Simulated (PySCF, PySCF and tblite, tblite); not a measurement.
# C5H11FSi: a path driven as ring inversion, and NMR exchange

How fast is ring inversion in C5H11FSi (`F[SiH]1CCCCC1`), and when do the exchanging lines merge?

Computed with tblite 0.8.0 (tight binding) and PySCF 2.14.0 (DFT, with response routines of our own); each step states its level. Atoms count from 0 throughout.

## 1. The starting structure

18 atoms, charge 0, multiplicity 1; geometry from: force field or distance geometry start.

Bonds of the start (Å): C2–C3 1.52, C2–H8 1.10, C2–H9 1.11, C3–C4 1.54, C3–H10 1.10, C3–H11 1.11, C4–C5 1.53, C4–H12 1.09, C4–H13 1.11, C5–C6 1.54, C5–H14 1.10, C5–H15 1.09, C6–H16 1.10, C6–H17 1.09, F0–Si1 1.59, Si1–C2 1.87, Si1–C6 1.88, Si1–H7 1.50.

## 2. GFN2-xTB relaxation, start minimum

Job settings and geometry (Å):

```
{"job": {"xc": "GFN2-xTB", "basis": "xTB", "kind": "relax"}, "charge": 0, "multiplicity": 1}
F      0.086100     3.008800    -0.769200
Si    -0.024400     1.740400     0.184100
C     -1.433900     0.636800    -0.352300
C     -1.307000    -0.803500     0.117500
C      0.024800    -1.471400    -0.261900
C      1.248200    -0.812500     0.380500
C      1.484800     0.642500    -0.065300
H     -0.156000     2.147200     1.619100
H     -1.478300     0.645100    -1.450000
H     -2.393900     1.057800     0.007200
H     -2.133100    -1.400400    -0.298800
H     -1.423100    -0.858200     1.218900
H     -0.010300    -2.521100     0.046600
H      0.139700    -1.461600    -1.363400
H      1.143800    -0.847200     1.477000
H      2.141700    -1.398800     0.144500
H      2.341900     1.060700     0.481200
H      1.740100     0.641800    -1.127300
```

Started as:

```
$ OMP_NUM_THREADS=1 python ens_run.py task.json out
```

One launch serves the whole session.

The log of the run:

```text
step      E/eV     max force
  0    -621.51756    1.581
  1    -621.57151    0.417
  2    -621.58165    0.302
  3    -621.59212    0.364
  4    -621.60466    0.425
  5    -621.61439    0.251
  6    -621.61895    0.169
  7    -621.62161    0.153
  8    -621.62338    0.131
  9    -621.62452    0.088
 10    -621.62538    0.094
 11    -621.62617    0.096
 12    -621.62692    0.108
 13    -621.62756    0.071
 14    -621.62809    0.066
 15    -621.62866    0.063
 16    -621.62935    0.098
 17    -621.63004    0.087
 18    -621.63050    0.045
 19    -621.63079    0.043
 20    -621.63103    0.045
 21    -621.63133    0.044
 22    -621.63162    0.035
 23    -621.63184    0.035
 24    -621.63198    0.027
 25    -621.63209    0.024
 26    -621.63219    0.022
 27    -621.63228    0.020
 28    -621.63234    0.019
 29    -621.63239    0.017
 30    -621.63243    0.012
 31    -621.63246    0.010
 32    -621.63247    0.009
 33    -621.63249    0.009
 34    -621.63250    0.008
 35    -621.63252    0.012
 36    -621.63253    0.014
 37    -621.63255    0.010
 38    -621.63257    0.009
 39    -621.63259    0.015
 40    -621.63262    0.019
 41    -621.63266    0.017
 42    -621.63269    0.013
 43    -621.63272    0.013
 44    -621.63276    0.018
 45    -621.63279    0.020
 46    -621.63281    0.013
 47    -621.63282    0.008
 48    -621.63283    0.010
 49    -621.63284    0.017
 50    -621.63286    0.021
 51    -621.63287    0.017
 52    -621.63289    0.011
 53    -621.63291    0.013
 54    -621.63293    0.017
 55    -621.63296    0.019
 56    -621.63298    0.011
 57    -621.63299    0.006
 58    -621.63300    0.006
 59    -621.63300    0.007
 60    -621.63300    0.004
 61    -621.63300    0.002
```

It took 0.3 s on 1 thread of Arm Neoverse V2, shared host.

Relaxing gained 0.115 eV and moved the atoms by 0.07 Å on average (rms).

## 3. Relaxed scan, ring torsion 1 driven

Job settings and geometry (Å):

```
{"job": {"xc": "GFN2-xTB", "basis": "xTB", "coordinate": [["t", [1, 2, 3, 4], 1.0]], "kind": "drive"}, "charge": 0, "multiplicity": 1}
F      0.076862     3.007506    -0.748383
Si    -0.020142     1.697783     0.204640
C     -1.472700     0.621330    -0.357011
C     -1.300146    -0.813963     0.142108
C      0.027763    -1.433701    -0.291073
C      1.243351    -0.816756     0.399409
C      1.514158     0.618848    -0.053255
H     -0.157083     2.245287     1.549491
H     -1.525461     0.612081    -1.448327
H     -2.428979     1.011345    -0.006089
H     -2.118285    -1.431526    -0.238935
H     -1.360616    -0.828843     1.233076
H      0.003633    -2.502664    -0.063734
H      0.137424    -1.329195    -1.373304
H      1.085110    -0.833489     1.480537
H      2.120294    -1.435040     0.187971
H      2.380973     1.007243     0.482971
H      1.785085     0.610071    -1.111750
```

The log of the run:

```text
point  coordinate     E/eV
  0    -42.400     -621.59729
  1    -28.600     -621.52817
  2    -14.300     -621.46481
  3     -0.200     -621.43189
  4     14.000     -621.43433
  5     27.800     -621.43464
  6     41.400     -621.41680
  7     56.100     -621.42526
```

It took 2 s on 1 thread of Arm Neoverse V2, shared host.

The highest point is number 6, 4.2 kcal/mol above the first.

## 4. Relaxed scan, ring torsion 4 driven

Job settings and geometry (Å):

```
{"job": {"xc": "GFN2-xTB", "basis": "xTB", "coordinate": [["t", [4, 5, 6, 1], 1.0]], "kind": "drive"}, "charge": 0, "multiplicity": 1}
F     -0.315106     2.649800    -1.260997
Si    -0.064789     1.751868     0.066628
C     -1.484501     0.506437     0.248132
C     -1.135973    -0.745400    -0.561758
C      0.053487    -1.530408     0.004849
C      1.205628    -0.680583     0.559339
C      1.432967     0.622677    -0.210396
H      0.059057     2.728072     1.139894
H     -2.424082     0.919975    -0.119656
H     -1.650632     0.230765     1.289422
H     -0.916923    -0.444553    -1.588899
H     -1.998898    -1.415277    -0.603423
H     -0.297941    -2.183696     0.807406
H      0.434501    -2.176658    -0.789751
H      1.003653    -0.433280     1.604104
H      2.115485    -1.286024     0.545909
H      2.360386     1.080900     0.133926
H      1.570994     0.402513    -1.270297
```

The log of the run:

```text
point  coordinate     E/eV
  0     54.200     -621.42144
  1     39.800     -621.45101
  2     26.300     -621.46421
  3     12.700     -621.45724
  4     -1.000     -621.45107
  5    -14.800     -621.46084
  6    -28.900     -621.51672
  7    -42.300     -621.56828
  8    -55.500     -621.59852
```

Run time: 2 s. Hardware: 1 thread of Arm Neoverse V2, shared host.

## 5. Nudged elastic band, leg 1

Job settings and geometry (Å):

```
{"job": {"xc": "GFN2-xTB", "basis": "xTB", "kind": "neb"}, "charge": 0, "multiplicity": 1}
F      0.076862     3.007506    -0.748383
Si    -0.020142     1.697783     0.204640
C     -1.472700     0.621330    -0.357011
C     -1.300146    -0.813963     0.142108
C      0.027763    -1.433701    -0.291073
C      1.243351    -0.816756     0.399409
C      1.514158     0.618848    -0.053255
H     -0.157083     2.245287     1.549491
H     -1.525461     0.612081    -1.448327
H     -2.428979     1.011345    -0.006089
H     -2.118285    -1.431526    -0.238935
H     -1.360616    -0.828843     1.233076
H      0.003633    -2.502664    -0.063734
H      0.137424    -1.329195    -1.373304
H      1.085110    -0.833489     1.480537
H      2.120294    -1.435040     0.187971
H      2.380973     1.007243     0.482971
H      1.785085     0.610071    -1.111750
```

The log of the run:

```text
image   E - E0 / eV
  0       0.0000
  1       0.0900
  2       0.1677
  3       0.2012
  4       0.2256
  5       0.2170
  6       0.1764
```

Run time: 1.1 s. Hardware: 1 thread of Arm Neoverse V2, shared host; peak memory 0.2 GiB.

The highest point is number 4, 5.2 kcal/mol above the first.

## 6. Saddle search, leg 1

Job settings and geometry (Å):

```
{"job": {"xc": "GFN2-xTB", "basis": "xTB", "kind": "saddle"}, "charge": 0, "multiplicity": 1}
F     -0.145417     1.879517    -1.828691
Si    -0.017585     1.697048    -0.221212
C     -1.402921     0.563775     0.391706
C     -1.316030    -0.793493    -0.317107
C      0.109838    -1.375429    -0.404922
C      1.111822    -0.767263     0.577405
C      1.520563     0.651660     0.162641
H     -0.030421     3.066085     0.270113
H     -2.399351     0.979425     0.247695
H     -1.284663     0.417981     1.466652
H     -1.706540    -0.678066    -1.330536
H     -1.968512    -1.500728     0.199943
H      0.058534    -2.454125    -0.239872
H      0.501362    -1.222525    -1.412527
H      0.683871    -0.754393     1.581244
H      2.001392    -1.402072     0.613277
H      2.116347     1.099427     0.957931
H      2.167713     0.593176    -0.713742
```

The log of the run:

```text
step      E/eV     max force
  0    -621.40738   0.0547
  1    -621.41727   0.0752
  2    -621.41873   0.1314
  3    -621.41712   0.0517
  4    -621.41482   0.1090
  5    -621.41618   0.0444
  6    -621.41411   0.0302
  7    -621.41106   0.0610
  8    -621.41290   0.0105
  9    -621.41140   0.0219
 10    -621.41027   0.0215
 11    -621.40955   0.0124
 12    -621.40910   0.0372
 13    -621.40932   0.0042
 14    -621.40919   0.0117
 15    -621.40920   0.0000
lowest wavenumbers (cm-1): -83.8 94.0 181.2 233.7 286.4 329.4
```

Run time: 4 s. Hardware: 1 thread of Arm Neoverse V2, shared host; peak memory 0.2 GiB.

Point group C1; 1 imaginary mode, 84i cm⁻¹, carried by C4, C3, H13, H12. It was not shown to link both ends.

## 7. Saddle search, leg 1

Job settings and geometry (Å):

```
{"job": {"xc": "GFN2-xTB", "basis": "xTB", "kind": "saddle"}, "charge": 0, "multiplicity": 1}
F     -0.105787     1.875400    -1.842780
Si     0.001051     1.694718    -0.234063
C     -1.405012     0.579890     0.371450
C     -1.324934    -0.799689    -0.295810
C      0.102667    -1.367603    -0.411261
C      1.105239    -0.775254     0.578267
C      1.529796     0.642065     0.174377
H     -0.004314     3.061952     0.264312
H     -2.392923     1.000510     0.180813
H     -1.322575     0.465169     1.452541
H     -1.755354    -0.733036    -1.295887
H     -1.944376    -1.495396     0.278322
H      0.063559    -2.451176    -0.282371
H      0.484950    -1.178551    -1.417147
H      0.671084    -0.763604     1.578997
H      1.988138    -1.418233     0.614491
H      2.120833     1.078748     0.979694
H      2.187959     0.584091    -0.693945
```

The log of the run:

```text
step      E/eV     max force
  0    -621.41680   0.1755
  1    -621.42380   0.0529
  2    -621.42286   0.0918
  3    -621.42049   0.0442
  4    -621.41780   0.0822
  5    -621.41849   0.0332
  6    -621.41620   0.0311
  7    -621.41260   0.0596
  8    -621.41480   0.0114
  9    -621.41297   0.0231
 10    -621.41147   0.0226
 11    -621.40996   0.0229
 12    -621.40913   0.0417
 13    -621.40919   0.0285
 14    -621.40919   0.0037
lowest wavenumbers (cm-1): -85.1 93.4 181.1 233.4 286.5 329.3
```

Wall time 3.5 s (1 thread of Arm Neoverse V2, shared host); peak memory 0.2 GiB.

Point group C1; 1 imaginary mode, 85i cm⁻¹, carried by C4, C3, H13, H12. It was not shown to link both ends.

## 8. Nudged elastic band, leg 2

Job settings and geometry (Å):

```
{"job": {"xc": "GFN2-xTB", "basis": "xTB", "kind": "neb"}, "charge": 0, "multiplicity": 1}
F     -0.315106     2.649800    -1.260997
Si    -0.064789     1.751868     0.066628
C     -1.484501     0.506437     0.248132
C     -1.135973    -0.745400    -0.561758
C      0.053487    -1.530408     0.004849
C      1.205628    -0.680583     0.559339
C      1.432967     0.622677    -0.210396
H      0.059057     2.728072     1.139894
H     -2.424082     0.919975    -0.119656
H     -1.650632     0.230765     1.289422
H     -0.916923    -0.444553    -1.588899
H     -1.998898    -1.415277    -0.603423
H     -0.297941    -2.183696     0.807406
H      0.434501    -2.176658    -0.789751
H      1.003653    -0.433280     1.604104
H      2.115485    -1.286024     0.545909
H      2.360386     1.080900     0.133926
H      1.570994     0.402513    -1.270297
```

The log of the run:

```text
image   E - E0 / eV
  0       0.0000
  1       0.0212
  2       0.0475
  3       0.0416
  4       0.0217
  5      -0.0028
  6      -0.0144
```

Run time: 1.3 s. Hardware: 1 thread of Arm Neoverse V2, shared host; peak memory 0.2 GiB.

The highest point is number 2, 1.1 kcal/mol above the first.

## 9. Saddle search, leg 2

Job settings and geometry (Å):

```
{"job": {"xc": "GFN2-xTB", "basis": "xTB", "kind": "saddle"}, "charge": 0, "multiplicity": 1}
F     -0.302165     2.629923    -1.240078
Si    -0.100139     1.748265     0.109119
C     -1.524749     0.505070     0.199670
C     -1.111001    -0.741329    -0.584989
C      0.004813    -1.521395     0.108727
C      1.289494    -0.735864     0.455275
C      1.431363     0.660973    -0.160342
H     -0.042575     2.748242     1.164875
H     -2.438970     0.920573    -0.225242
H     -1.755299     0.221384     1.226504
H     -0.793878    -0.450777    -1.588814
H     -1.967785    -1.411868    -0.699058
H     -0.401527    -1.935992     1.034987
H      0.262311    -2.369231    -0.529670
H      1.352135    -0.629337     1.539961
H      2.151634    -1.333264     0.147799
H      2.322964     1.117767     0.272850
H      1.623374     0.576858    -1.231574
```

The log of the run:

```text
step      E/eV     max force
  0    -621.40902   0.0543
  1    -621.41803   0.0641
  2    -621.42360   0.1359
  3    -621.42115   0.0341
  4    -621.42468   0.0451
  5    -621.42754   0.0515
  6    -621.42971   0.0343
  7    -621.43123   0.0756
  8    -621.43063   0.0171
  9    -621.43146   0.0256
 10    -621.43183   0.0306
 11    -621.43175   0.0107
 12    -621.43174   0.0081
 13    -621.43174   0.0010
lowest wavenumbers (cm-1): -81.0 106.8 171.1 242.8 284.8 303.5
```

Wall time 3.8 s (1 thread of Arm Neoverse V2, shared host); peak memory 0.2 GiB.

Point group C1; 1 imaginary mode, 81i cm⁻¹, carried by C4, H13, C5, C2. Steps downhill from it reached both ends.

## 10. Nudged elastic band, leg 3

Job settings and geometry (Å):

```
{"job": {"xc": "GFN2-xTB", "basis": "xTB", "kind": "neb"}, "charge": 0, "multiplicity": 1}
F     -0.225895     3.034589    -0.504424
Si    -0.147241     1.642435     0.326898
C     -1.586253     0.513042    -0.181035
C     -1.054522    -0.874934    -0.555279
C     -0.013756    -1.354258     0.456046
C      1.383982    -0.769029     0.216554
C      1.389669     0.696161    -0.242674
H     -0.152498     2.077021     1.718398
H     -2.142176     0.933575    -1.020090
H     -2.299632     0.406389     0.637331
H     -0.605389    -0.848398    -1.549507
H     -1.884644    -1.584645    -0.591689
H     -0.357720    -1.079024     1.456077
H      0.059566    -2.443800     0.425720
H      1.950330    -0.857068     1.145908
H      1.900810    -1.375587    -0.531444
H      2.314858     1.172266     0.081274
H      1.404243     0.729964    -1.334957
```

The log of the run:

```text
image   E - E0 / eV
  0       0.0000
  1       0.0151
  2       0.0173
  3      -0.0190
  4      -0.0563
  5      -0.1097
  6      -0.1284
```

Wall time 1.1 s (1 thread of Arm Neoverse V2, shared host); peak memory 0.2 GiB.

The highest point is number 2, 0.4 kcal/mol above the first.

## 11. Saddle search, leg 3

Job settings and geometry (Å):

```
{"job": {"xc": "GFN2-xTB", "basis": "xTB", "kind": "saddle"}, "charge": 0, "multiplicity": 1}
F     -0.184950     2.882113    -0.857214
Si    -0.172529     1.657843     0.209140
C     -1.612368     0.482417    -0.168255
C     -1.102533    -0.926152    -0.479295
C      0.014715    -1.340073     0.478528
C      1.371326    -0.801973     0.026178
C      1.472547     0.734339    -0.009853
H     -0.303000     2.333940     1.496883
H     -2.217871     0.847194    -0.998771
H     -2.275938     0.429758     0.696172
H     -0.717901    -0.960829    -1.500987
H     -1.930590    -1.636363    -0.418887
H     -0.215407    -0.978711     1.483831
H      0.074540    -2.430124     0.525654
H      2.144771    -1.202272     0.685414
H      1.569063    -1.199820    -0.972114
H      2.168176     1.066314     0.761034
H      1.917948     1.042398    -0.957457
```

The log of the run:

```text
step      E/eV     max force
  0    -621.45369   0.0239
  1    -621.45157   0.0847
  2    -621.45376   0.0284
  3    -621.45260   0.0247
  4    -621.45159   0.0413
  5    -621.45146   0.0371
  6    -621.45153   0.0017
lowest wavenumbers (cm-1): -92.6 82.3 178.9 216.6 277.5 315.7
```

It took 2.3 s on 1 thread of Arm Neoverse V2, shared host; peak memory 0.2 GiB.

Point group C1; 1 imaginary mode, 93i cm⁻¹, carried by C6, H17, H16, C5. Steps downhill from it reached both ends.

(Part 1 of 4 ends here.)
